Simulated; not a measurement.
# InO: a trial structure relaxed, part 2 of 2

Where does InO go from the start given, wurtzite type (P6_3mc, No. 186)?

DFT r2SCAN, scalar-relativistic, plane waves, PAW. The steps go on from the part before.

## Step 4: Full relaxation

File input.yaml:

```yaml
crystal:
  lattice:
    - [3.6387291788, 0.0, 0.0]
    - [-1.8193645894, 3.1512319063, 0.0]
    - [0.0, 0.0, 6.0138542189]
  atoms:
    - { symbol: In, position: [0.3333333333, 0.6666666667, 0.0042033082] }
    - { symbol: In, position: [0.6666666667, 0.3333333333, 0.5042033082] }
    - { symbol: O, position: [0.3333333333, 0.6666666667, 0.3778966918] }
    - { symbol: O, position: [0.6666666667, 0.3333333333, 0.8778966918] }
basis:
  ecutwfc: 500
kpoints:
  mp_grid: { grid: [12, 12, 8] }
hamiltonian:
  xc: r2scan
scf:
  occupations: { method: gaussian, width: 0.1 }
output:
  forces: true
  stress: true
  eigenvalues: true
relax:
  adjacent_minimum: "off"
  f_tol: 0.01
  max_steps: 80
  cell: { stress_tol: 0.05 }
```

On the command line:

```bash
> dft run input.yaml --threads 1 --pin off --max-ram 2560MiB --backend cpu --events-out ev --progress --plain --runs-dir out
```

Standard output:

```text
Warning: RAYON_NUM_THREADS=1 ignored (pool sized by the plan → 1); use --threads N
Engine: dft, x86_64-unknown-linux-gnu
Pseudopotentials: kind: paw
Pseudopotential: In, paw, valence charge 13, recommended cutoff 500 eV (meta_gga), In.paw
Pseudopotential: O, paw, valence charge 6, recommended cutoff 500 eV (meta_gga), O.paw
Functional definition: r2SCAN
  parameter k0 = 0.174
  parameter k1 = 0.065
  parameter a1 = 4.9479
  exchange = r2scan_x(k0 = k0, k1 = k1, a1 = a1)
  correlation = r2scan_c
Crystal: 4 atoms, lattice volume = 68.958 Å³
Basis set: ecut = 500 eV, 1761 PW (Γ), exchange–correlation on 108×108×180 points (64 copies of the dense FFT grid, shifted against one another)
Bands: 23, of which v1, the nominal top of the filled ones, is band 19 counted from 1 (18 counted from 0)
Symmetry: 12 space group operations
Space group: P63mc (ITA 186), of the structure as read, at distance tolerance 4.1e-5 Å
k-points: 95 of 1152 (time reversal used)
Non-local potential: In, projectors of the file, l = 0: 2, l = 1: 2, l = 2: 2, l = 3: 2
Non-local potential: O, projectors of the file, l = 0: 2, l = 1: 2, l = 2: 1
PAW form: soft (Blöchl's): semilocal exchange-correlation on the pseudo side does not see the compensation charge
PAW frozen core: In, regenerated for the run's functional (the file was generated under x = pbe(κ = 0.804, μ = 0.2195149727645171), c = pbe(β = 0.06672455060314922))
PAW frozen core: O, regenerated for the run's functional (the file was generated under x = pbe(κ = 0.804, μ = 0.2195149727645171), c = pbe(β = 0.06672455060314922))
PAW one-centre angular grid: In, 590 points (default); XC on 289 of its mesh's 2783 points in the sphere
PAW one-centre angular grid: O, 302 points (default); XC on 160 Gauss nodes
Initial density: superposition of atomic densities (neutral atoms: chi_scale 0, normalization atom), corrected by the library's trained network
Initial wavefunctions: pseudopotential atomic-orbital guess
Functional: x = r2scan, c = r2scan; τ floored in thin density (d = 2e-4 eV/Å³)
SCF iter   1: F=—  HF=-12360.029003 eV  |F-HF|=—  |Δ(HF+E_count)|=         —  Δρ=8.66e-3  dr2=2.58e-2  dr2_τ=6.99e-2  ethr=1.77e-3  ⟨swp⟩=5.9  Hψ=9674  notcnv=0
preconditioner: auto → Kerker (q_TF=auto, 2.470 Å⁻¹)  [metal: Δε(μ)=0.017 eV  Ē_g=15.662 eV  σ=0.100 eV  W_gap=0.09  n_scr=22 (ndim 8)  ℏωp=27.6 eV  f_vac=0.010  D(μ)=1.74/eV (n_scr^D=10)]
SCF iter   2: F=—  HF=-12360.078408 eV  |F-HF|=—  |Δ(HF+E_count)|=   4.94e-2  Δρ=4.90e-3  dr2=1.13e-2  dr2_τ=3.48e-4  ethr=6.80e-5  ⟨swp⟩=2.0  Hψ=5118  notcnv=0  defer=12
SCF iter   3: F=—  HF=-12360.077431 eV  |F-HF|=—  |Δ(HF+E_count)|=   9.77e-4  Δρ=3.17e-3  dr2=4.14e-3  dr2_τ=1.01e-3  ethr=2.97e-5  ⟨swp⟩=2.1  Hψ=3895  notcnv=0  defer=12
SCF iter   4: F=—  HF=-12360.076631 eV  |F-HF|=—  |Δ(HF+E_count)|=   8.00e-4  Δρ=6.38e-4  dr2=1.55e-4  dr2_τ=1.47e-5  ethr=1.09e-5  ⟨swp⟩=2.0  Hψ=2887  notcnv=0  defer=12
SCF iter   5: F=—  HF=-12360.076718 eV  |F-HF|=—  |Δ(HF+E_count)|=   8.78e-5  Δρ=1.79e-4  dr2=3.09e-5  dr2_τ=8.37e-7  ethr=4.07e-7  ⟨swp⟩=2.0  Hψ=3989  notcnv=0  defer=12
SCF iter   6: F=—  HF=-12360.076726 eV  |F-HF|=—  |Δ(HF+E_count)|=   7.85e-6  Δρ=2.67e-5  dr2=5.38e-7  dr2_τ=1.74e-8  ethr=8.14e-8  ⟨swp⟩=2.3  Hψ=3194  notcnv=0  defer=12
SCF iter   7: F=—  HF=-12360.076727 eV  |F-HF|=—  |Δ(HF+E_count)|=   4.73e-7  Δρ=1.32e-5  dr2=1.40e-7  dr2_τ=6.69e-9  ethr=2.63e-10  ⟨swp⟩=6.8  Hψ=10946  notcnv=0
SCF iter   8: F=-12360.076727 eV  HF=-12360.076727 eV  |F-HF|=9.24e-9  |Δ(HF+E_count)|=   1.26e-8  Δρ=4.72e-6  dr2=1.87e-8  dr2_τ=5.89e-10  ethr=2.63e-10  ⟨swp⟩=4.2  Hψ=6877  notcnv=0
SCF 1 converged in 8 iterations: F = -12360.076727 eV  dr2 = 1.87e-8
relax step   1: F+E_penalty+E_count = -12360.07672663 eV  Δ(F+E_penalty+E_count) = +0.000e0 eV  max|allowed force component| = 1.079e-2 eV/Å  Δτ_max = 0.0000 Å  P = -0.183 GPa  Ω = 68.958 Å³  (8 SCF iters, dr2 threshold 1.00e-7 eV, accepted)
Crystal: 4 atoms, lattice volume = 68.813 Å³
Initial density: handed on by an earlier stage of this run
Initial wavefunctions: those handed on with the density
iter 1 solved again at ethr=4.34e-7 eV; its pass at ethr=3.10e-3 eV (dr2=1.65e-4 eV) is discarded
SCF iter   1: F=—  HF=-12360.076624 eV  |F-HF|=—  |Δ(HF+E_count)|=         —  Δρ=4.73e-4  dr2=1.58e-4  dr2_τ=8.60e-4  ethr=4.34e-7  ⟨swp⟩=2.0  Hψ=11600  notcnv=0
preconditioner: auto → Kerker (q_TF=auto, 2.471 Å⁻¹)  [metal: Δε(μ)=0.025 eV  Ē_g=15.574 eV  σ=0.100 eV  W_gap=0.14  n_scr=22 (ndim 8)  ℏωp=27.6 eV  f_vac=0.006  D(μ)=1.75/eV (n_scr^D=10)]
SCF iter   2: F=—  HF=-12360.077146 eV  |F-HF|=—  |Δ(HF+E_count)|=   5.22e-4  Δρ=2.13e-4  dr2=2.43e-5  dr2_τ=2.28e-6  ethr=4.15e-7  ⟨swp⟩=2.0  Hψ=4010  notcnv=0
SCF iter   3: F=—  HF=-12360.077145 eV  |F-HF|=—  |Δ(HF+E_count)|=   1.12e-6  Δρ=9.86e-5  dr2=5.02e-6  dr2_τ=1.29e-6  ethr=6.39e-8  ⟨swp⟩=2.0  Hψ=3980  notcnv=0
SCF iter   4: F=—  HF=-12360.077145 eV  |F-HF|=—  |Δ(HF+E_count)|=   1.99e-7  Δρ=3.63e-5  dr2=8.28e-7  dr2_τ=4.08e-8  ethr=1.32e-8  ⟨swp⟩=2.8  Hψ=4033  notcnv=0
SCF iter   5: F=-12360.077145 eV  HF=-12360.077145 eV  |F-HF|=5.35e-8  |Δ(HF+E_count)|=   3.95e-7  Δρ=9.88e-6  dr2=6.89e-8  dr2_τ=1.73e-9  ethr=4.42e-10  ⟨swp⟩=6.0  Hψ=10313  notcnv=0
SCF 2 converged in 5 iterations: F = -12360.077145 eV  dr2 = 6.89e-8
relax step   2: F+E_penalty+E_count = -12360.07714505 eV  Δ(F+E_penalty+E_count) = -4.184e-4 eV  max|allowed force component| = 6.617e-3 eV/Å  Δτ_max = 0.0023 Å  P = -0.007 GPa  Ω = 68.813 Å³  energy of the carried Pulay correction = +5.224e-5 eV  (5 SCF iters, dr2 threshold 1.68e-7 eV, accepted)
Crystal: 4 atoms, lattice volume = 68.759 Å³
Basis set: ecut = 500 eV, 1763 PW (Γ), exchange–correlation on 108×108×180 points (64 copies of the dense FFT grid, shifted against one another)
iter 1 solved again at ethr=2.73e-6 eV; its pass at ethr=3.10e-3 eV (dr2=1.04e-3 eV) is discarded
SCF iter   1: F=—  HF=-12360.075023 eV  |F-HF|=—  |Δ(HF+E_count)|=         —  Δρ=1.23e-3  dr2=1.04e-3  dr2_τ=5.42e-3  ethr=2.73e-6  ⟨swp⟩=1.5  Hψ=11977  notcnv=0
preconditioner: auto → Kerker (q_TF=auto, 2.472 Å⁻¹)  [metal: Δε(μ)=0.041 eV  Ē_g=15.577 eV  σ=0.100 eV  W_gap=0.22  n_scr=22 (ndim 8)  ℏωp=27.6 eV  f_vac=0.006  D(μ)=1.71/eV (n_scr^D=10)]
SCF iter   2: F=—  HF=-12360.077493 eV  |F-HF|=—  |Δ(HF+E_count)|=   2.47e-3  Δρ=4.35e-4  dr2=9.36e-5  dr2_τ=9.94e-6  ethr=2.73e-6  ⟨swp⟩=2.0  Hψ=4007  notcnv=0
SCF iter   3: F=—  HF=-12360.077495 eV  |F-HF|=—  |Δ(HF+E_count)|=   1.90e-6  Δρ=1.51e-4  dr2=1.44e-5  dr2_τ=9.52e-7  ethr=2.46e-7  ⟨swp⟩=2.1  Hψ=3459  notcnv=0
SCF iter   4: F=—  HF=-12360.077500 eV  |F-HF|=—  |Δ(HF+E_count)|=   5.89e-6  Δρ=5.13e-5  dr2=2.00e-6  dr2_τ=1.43e-7  ethr=3.80e-8  ⟨swp⟩=2.3  Hψ=4048  notcnv=0
SCF iter   5: F=—  HF=-12360.077502 eV  |F-HF|=—  |Δ(HF+E_count)|=   1.27e-6  Δρ=2.50e-5  dr2=4.50e-7  dr2_τ=2.91e-8  ethr=5.26e-9  ⟨swp⟩=2.4  Hψ=3925  notcnv=0
SCF iter   6: F=-12360.077502 eV  HF=-12360.077502 eV  |F-HF|=5.40e-9  |Δ(HF+E_count)|=   2.05e-7  Δρ=5.94e-6  dr2=3.63e-8  dr2_τ=5.82e-10  ethr=9.69e-11  ⟨swp⟩=3.2  Hψ=9087  notcnv=0
SCF 3 converged in 6 iterations: F = -12360.077502 eV  dr2 = 3.63e-8
relax step   3: F+E_penalty+E_count = -12360.07750197 eV  Δ(F+E_penalty+E_count) = -3.569e-4 eV  max|allowed force component| = 7.964e-3 eV/Å  Δτ_max = 0.0061 Å  P = +0.002 GPa  Ω = 68.759 Å³  energy of the carried Pulay correction = +7.213e-5 eV  (6 SCF iters, dr2 threshold 3.68e-8 eV, accepted)
Crystal: 4 atoms, lattice volume = 68.753 Å³
iter 1 solved again at ethr=6.78e-9 eV; its pass at ethr=3.10e-3 eV (dr2=2.58e-6 eV) is discarded
SCF iter   1: F=—  HF=-12360.077506 eV  |F-HF|=—  |Δ(HF+E_count)|=         —  Δρ=5.47e-5  dr2=2.77e-6  dr2_τ=8.47e-6  ethr=6.78e-9  ⟨swp⟩=2.9  Hψ=12538  notcnv=0
preconditioner: auto → Kerker (q_TF=auto, 2.472 Å⁻¹)  [metal: Δε(μ)=0.038 eV  Ē_g=15.577 eV  σ=0.100 eV  W_gap=0.21  n_scr=22 (ndim 8)  ℏωp=27.6 eV  f_vac=0.006  D(μ)=1.74/eV (n_scr^D=10)]
SCF iter   2: F=—  HF=-12360.077517 eV  |F-HF|=—  |Δ(HF+E_count)|=   1.11e-5  Δρ=3.01e-5  dr2=7.47e-7  dr2_τ=1.94e-8  ethr=6.78e-9  ⟨swp⟩=2.0  Hψ=4008  notcnv=0
SCF iter   3: F=—  HF=-12360.077517 eV  |F-HF|=—  |Δ(HF+E_count)|=   3.67e-8  Δρ=1.45e-5  dr2=1.79e-7  dr2_τ=1.49e-8  ethr=1.96e-9  ⟨swp⟩=2.4  Hψ=4005  notcnv=0
SCF iter   4: F=—  HF=-12360.077517 eV  |F-HF|=—  |Δ(HF+E_count)|=   6.49e-9  Δρ=6.39e-6  dr2=3.31e-8  dr2_τ=1.43e-9  ethr=4.71e-10  ⟨swp⟩=2.8  Hψ=3981  notcnv=0
SCF iter   5: F=-12360.077517 eV  HF=-12360.077517 eV  |F-HF|=1.93e-9  |Δ(HF+E_count)|=   1.28e-8  Δρ=3.38e-6  dr2=8.35e-9  dr2_τ=3.15e-10  ethr=2.57e-11  ⟨swp⟩=4.6  Hψ=7976  notcnv=0
SCF 4 converged in 5 iterations: F = -12360.077517 eV  dr2 = 8.35e-9
relax step   4: F+E_penalty+E_count = -12360.07751741 eV  Δ(F+E_penalty+E_count) = -1.543e-5 eV  max|allowed force component| = 4.070e-3 eV/Å  Δτ_max = 0.0001 Å  P = +0.007 GPa  Ω = 68.753 Å³  energy of the carried Pulay correction = +7.417e-5 eV  (5 SCF iters, dr2 threshold 9.76e-9 eV, accepted)
Initial wavefunctions: pseudopotential atomic-orbital guess (no wavefunctions were taken with the density)
iter 1 solved again at ethr=1.86e-8 eV; its pass at ethr=3.10e-3 eV (dr2=7.05e-6 eV) is discarded
SCF iter   1: F=—  HF=-12360.077445 eV  |F-HF|=—  |Δ(HF+E_count)|=         —  Δρ=3.19e-5  dr2=6.45e-8  dr2_τ=2.11e-7  ethr=1.86e-8  ⟨swp⟩=4.0  Hψ=16508  notcnv=0
SCF iter   2: F=—  HF=-12360.077449 eV  |F-HF|=—  |Δ(HF+E_count)|=   4.58e-6  Δρ=1.67e-5  dr2=1.84e-8  dr2_τ=4.65e-8  ethr=1.70e-10  ⟨swp⟩=2.0  Hψ=4007  notcnv=0
SCF iter   3: F=—  HF=-12360.077450 eV  |F-HF|=—  |Δ(HF+E_count)|=   3.00e-7  Δρ=2.07e-6  dr2=2.59e-9  dr2_τ=4.86e-10  ethr=4.84e-11  ⟨swp⟩=2.0  Hψ=4010  notcnv=0
SCF iter   4: F=—  HF=-12360.077450 eV  |F-HF|=—  |Δ(HF+E_count)|=  2.49e-10  Δρ=7.30e-7  dr2=3.50e-10  dr2_τ=3.14e-11  ethr=6.81e-12  ⟨swp⟩=2.0  Hψ=3004  notcnv=0
SCF iter   5: F=—  HF=-12360.077450 eV  |F-HF|=—  |Δ(HF+E_count)|=  3.62e-10  Δρ=2.30e-7  dr2=4.09e-11  dr2_τ=4.92e-12  ethr=1.00e-12  ⟨swp⟩=2.0  Hψ=2863  notcnv=0
SCF iter   6: F=-12360.077450 eV  HF=-12360.077450 eV  |F-HF|=1.64e-11  |Δ(HF+E_count)|=  5.09e-11  Δρ=8.37e-8  dr2=2.57e-12  dr2_τ=3.40e-13  ethr=1.00e-12  ⟨swp⟩=4.1  Hψ=7349  notcnv=0
SCF 5 converged in 6 iterations: F = -12360.077450 eV  dr2 = 2.57e-12
relax step   5: F+E_penalty+E_count = -12360.07744951 eV  Δ(F+E_penalty+E_count) = +6.789e-5 eV  max|allowed force component| = 3.993e-3 eV/Å  Δτ_max = 0.0000 Å  P = +0.007 GPa  Ω = 68.753 Å³  stress off target by 3.53e-2 GPa  SCF on the basis re-selected at this cell (its energy is not comparable with the rows above)  (6 SCF iters)
basis re-selected at this cell: Δ(F+E_penalty+E_count) = +6.789e-5 eV, ΔP = +0.000 GPa vs the last step (what re-selecting the basis moved, of the pressure what is left beyond the Pulay correction that the steps carried, after the strain that the cell walked since its last selection, with what the two solves' SCF thresholds leave and, on support functions, any second-order correction that the steps lacked; it is no measure of the basis error at this ecutwfc). This SCF's stress stands 3.53e-2 GPa from its target on what of the cell is left free (relax.cell.stress_tol is 5.00e-2 GPa) and its largest allowed force component is 3.99e-3 eV/Å (relax.f_tol is 1.00e-2 eV/Å): within both
SCF converged after 6 iterations
Free energy (F): -12360.077450 eV
Harris-Foulkes:  -12360.077450 eV  (|F-HF|=1.64e-11)
Internal energy: -12360.068752 eV  (E = F + TS)
E sigma→0 (E₀):  -12360.073101 eV
Entropy (-TS):   -0.008698 eV (-2.174 meV/atom)
Fermi energy:    10.002069 eV
--- Per-component energies (eV) ---
  E_band       = -96.922434
  E_kinetic    = 836.098464
  E_local      = -2980.531853  (includes V_loc(G=0)·N_el)
  E_nonlocal   = 833.236362
  E_hartree    = 1155.076882
  E_xc         = -546.721694
  E_vxc        = -421.809491  (∫ρ·V_xc dr)
  E_paw        = -8690.577344  (= ΣΔE_a)
  E_vpaw       = -702.069849  (= ΣTr[D̂ρ^β])
  E_aug_tail   = 0.001988  (compensation charges beyond the density's cutoff)
  E_vtau       = 27.998176  (kinetic-family band-sum trace: ∫τ·v_τ [+ j·A + Jᵃ·Aᵃ] dr)
  E_ewald      = -2968.518766
  E_core_change = 1.867210  (= ΣΔE_core)
  E_smearing   = -0.008698  (= −TS)
  E_closure    = 0.000000  (closes the sum)
  Σ components = -12360.077450   (vs F -12360.077450, Δ=0.00e0)
--- Forces (eV/Å), atoms counted from 1 ---
  atom   1  In    -0.00000000     0.00000000    -0.00398333
  atom   2  In     0.00000000    -0.00000000    -0.00398333
  atom   3  O     -0.00000000     0.00000000     0.00400352
  atom   4  O     -0.00000000    -0.00000000     0.00400352
  max |Σ_I F_I| component: 4.04e-5 eV/Å
--- Stress (GPa, compression-positive) ---
       -0.006685       0.000000       0.000000
        0.000000      -0.006685      -0.000000
        0.000000       0.000000       0.035328
  P = ⅓ Tr σ = 0.0073 GPa (0.073 kbar)
--- Band table (eV; the first three rows and the last of 95) ---
  k-point 0: bands = ["-11.3187", "-11.1553", "-6.1298", "-6.0994", "-6.0994", "-6.0514", "-6.0514", "-5.8961", "-5.8961", "-5.8012", "-5.8012", "-5.5148", "1.6626", "5.1186", "5.1538", "5.1538", "5.5558", "5.6380", "5.6380", "9.3338", "12.3427", "17.2531", "17.2531"]
  k-point 1: bands = ["-11.3114", "-11.1603", "-6.1146", "-6.0987", "-6.0987", "-6.0542", "-6.0542", "-5.8913", "-5.8913", "-5.8039", "-5.8039", "-5.5488", "1.7585", "4.6754", "5.1721", "5.1721", "5.6195", "5.6195", "6.0124", "9.2194", "12.4601", "16.8173", "17.2590"]
  k-point 2: bands = ["-11.2909", "-11.1752", "-6.0962", "-6.0962", "-6.0684", "-6.0618", "-6.0618", "-5.8784", "-5.8784", "-5.8118", "-5.8118", "-5.6397", "2.0308", "4.0839", "5.2242", "5.2242", "5.5667", "5.5667", "6.6407", "8.9041", "12.7963", "15.8882", "17.2857"]
  k-point 94: bands = ["-11.1151", "-11.1151", "-5.9835", "-5.9835", "-5.9823", "-5.9823", "-5.8662", "-5.8662", "-5.8346", "-5.8346", "-5.3273", "-5.3273", "2.2792", "2.2792", "3.6971", "3.6971", "4.7709", "4.7709", "11.4215", "11.4215", "12.7199", "12.7199", "13.0779"]
--- Relaxed structure (4 steps of the walk, 4 accepted, 1 SCFs on fresh bases) ---
  F+E_penalty+E_count = -12360.07744951 eV   max|allowed force component| = 3.993e-3 eV/Å   (the final SCF, on the basis selected at the relaxed cell)
  cell:  # Å, volume = 68.7529 Å³
    - [3.6197013420275743, 7.041714157577063e-19, 6.835797864917279e-34]
    - [-1.8098506710137872, 3.1347533163085046, -4.5791162938174327e-35]
    - [1.1297760786706755e-33, 5.648880393353379e-34, 6.0591961251514075]
  atoms:
    - { symbol: In, position: [0.33333333333333337, 0.6666666666666667, 0.0056137085048611046] }
    - { symbol: In, position: [0.6666666666666666, 0.33333333333333337, 0.5056137085048613] }
    - { symbol: O, position: [0.33333333333333337, 0.6666666666666667, 0.3764862914951389] }
    - { symbol: O, position: [0.6666666666666666, 0.33333333333333337, 0.8764862914951389] }
```

It took 2.6 min on 1 thread of Intel Xeon Platinum 8488C (Sapphire Rapids), shared host; peak memory 0.59 GiB.

Relaxation path:

```
step  E - E(step 1) (eV/cell)  largest force component (eV/Å)  pressure (GPa)  volume (Å³)
   1                   0.0000                          0.0108           -0.18        68.96
   2                  -0.0004                          0.0066           -0.01        68.81
   3                  -0.0008                          0.0080            0.00        68.76
   4                  -0.0008                          0.0041            0.01        68.75
   5                  -0.0007                          0.0040            0.01        68.75
```

Step 1 is the start. Step 5 repeats the geometry before it on a plane-wave basis chosen anew for that cell, so its energy need not be comparable with the rows above.

|  | before | after | change |
| --- | --- | --- | --- |
| a (Å) | 3.639 | 3.620 | -0.5 % |
| b (Å) | 3.639 | 3.620 | -0.5 % |
| c (Å) | 6.014 | 6.059 | +0.8 % |
| volume (Å³/atom) | 17.24 | 17.19 | -0.3 % |
| shortest distance (Å) | 2.234 | 2.231 | -0.1 % |
| space group (0.01 Å) | P6_3mc | P6_3mc | same |

Forces and stress were held to the start's 12 operations: a distortion of lower symmetry was not tested.

## Step 5: Variant: mp_grid.shift [0.5, 0.5, 0.5], lower_state_search off, eigensolver.kind davidson

File input.yaml:

```yaml
crystal:
  lattice:
    - [3.619701342, 0.0, 0.0]
    - [-1.809850671, 3.1347533163, 0.0]
    - [0.0, 0.0, 6.0591961252]
  atoms:
    - { symbol: In, position: [0.3333333333, 0.6666666667, 0.0056137085] }
    - { symbol: In, position: [0.6666666667, 0.3333333333, 0.5056137085] }
    - { symbol: O, position: [0.3333333333, 0.6666666667, 0.3764862915] }
    - { symbol: O, position: [0.6666666667, 0.3333333333, 0.8764862915] }
basis:
  ecutwfc: 500
kpoints:
  mp_grid: { grid: [12, 12, 8], shift: [0.5, 0.5, 0.5] }
hamiltonian:
  xc: r2scan
scf:
  occupations: { method: gaussian, width: 0.1 }
  lower_state_search: "off"
  eigensolver: { kind: davidson }
output:
  forces: true
  eigenvalues: true
  stress: true
```

On the command line:

```bash
> dft run input.yaml --threads 1 --pin off --max-ram 2560MiB --backend cpu --events-out ev --progress --plain --runs-dir out
```

Standard output (excerpt; [...] marks lines left out):

```text
Warning: crystal.symmetry: narrowed to the stabiliser of the k-point mesh — unitary ops 12 → 4; excluded 8 operations that carry a point of the 12×12×8 mesh (shift [0.5, 0.5, 0.5]) off the mesh (the run samples exactly the mesh kpoints.mp_grid names, as under crystal.symmetry.detect: [...]
Warning: RAYON_NUM_THREADS=1 ignored (pool sized by the plan → 1); use --threads N
[...]
Pseudopotentials: kind: paw
Pseudopotential: In, paw, valence charge 13, recommended cutoff 500 eV (meta_gga), In.paw
Pseudopotential: O, paw, valence charge 6, recommended cutoff 500 eV (meta_gga), O.paw
Functional definition: r2SCAN
[...]
Crystal: 4 atoms, lattice volume = 68.753 Å³
Basis set: ecut = 500 eV, 1763 PW (Γ), exchange–correlation on 108×108×180 points (64 copies of the dense FFT grid, shifted against one another)
Bands: 23, of which v1, the nominal top of the filled ones, is band 19 counted from 1 (18 counted from 0)
Symmetry: 4 space group operations
k-points: 168 of 1152 (time reversal used)
[...]
SCF iter   1: F=-12360.072606 eV  HF=-12360.032899 eV  |F-HF|=3.97e-2  |Δ(HF+E_count)|=         —  Δρ=8.69e-3  dr2=2.67e-2  dr2_τ=7.17e-2  ethr=1.77e-3  ⟨swp⟩=9.3  Hψ=18588  notcnv=0
[...]
SCF iter   8: F=-12360.082930 eV  HF=-12360.082930 eV  |F-HF|=1.63e-8  |Δ(HF+E_count)|=   2.94e-8  Δρ=7.42e-6  dr2=4.43e-8  dr2_τ=1.16e-9  ethr=7.82e-10  ⟨swp⟩=3.0  Hψ=8693  notcnv=0  defer=4
[...]
SCF converged after 8 iterations
Free energy (F): -12360.082930 eV
[...]
E sigma→0 (E₀):  -12360.079431 eV
Entropy (-TS):   -0.006999 eV (-1.750 meV/atom)
Fermi energy:    10.022528 eV
[...]
--- Forces (eV/Å), atoms counted from 1 ---
  atom   1  In     0.00241627    -0.00139503    -0.00933773
  atom   2  In    -0.00241627     0.00139503    -0.00933773
  atom   3  O      0.00260271    -0.00150267     0.00923737
  atom   4  O     -0.00260271     0.00150267     0.00923737
[...]
--- Stress (GPa, compression-positive) ---
       -0.104880       0.028376      -0.000000
        0.028376      -0.072114       0.000000
       -0.000000       0.000000       0.063980
  P = ⅓ Tr σ = -0.0377 GPa (-0.377 kbar)
--- Band table (eV; the first three rows and the last of 168) ---
[... band rows left out ...]
[...]
```

It took 80 s on 1 thread of Intel Xeon Platinum 8488C (Sapphire Rapids), shared host; peak memory 0.58 GiB.

```
    run     ending  energy change  pressure (GPa)  gap (eV)  force (eV/Å)  cycles     time
 step 4  converged              0             0.0      0.00          0.00       -  2.6 min
variant  converged  -1.4 meV/atom             0.0      0.00          0.01       8     80 s
```

Changing the k-point mesh, search for lower states and solver moves the energy by -1.4 meV/atom.

## Step 6: Results

What follows sums up all 2 parts. Changes of volume or cell count from the first structure of part 1.

Formation energies count from the elements, computed with the same settings in runs not shown here.

| quantity | value |
| --- | --- |
| cell | a = 3.620 Å, b = 3.620 Å, c = 6.059 Å, α = 90.00°, β = 90.00°, γ = 120.00° |
| space group | P6_3mc (No. 186) |
| volume | 17.19 Å³/atom |
| gap on the mesh | none (metal) |
| formation energy from the elements | -1.117 eV/atom |

What this shows: The space group stayed P6_3mc, and from the first guess the volume went from 26.63 to 17.19 Å³/atom. With -1.12 eV/atom it lies under the elements, which doesn't yet make it stable against other compounds of them. The final runs have no spin polarisation, so no magnetic state was tried and one may lie lower.
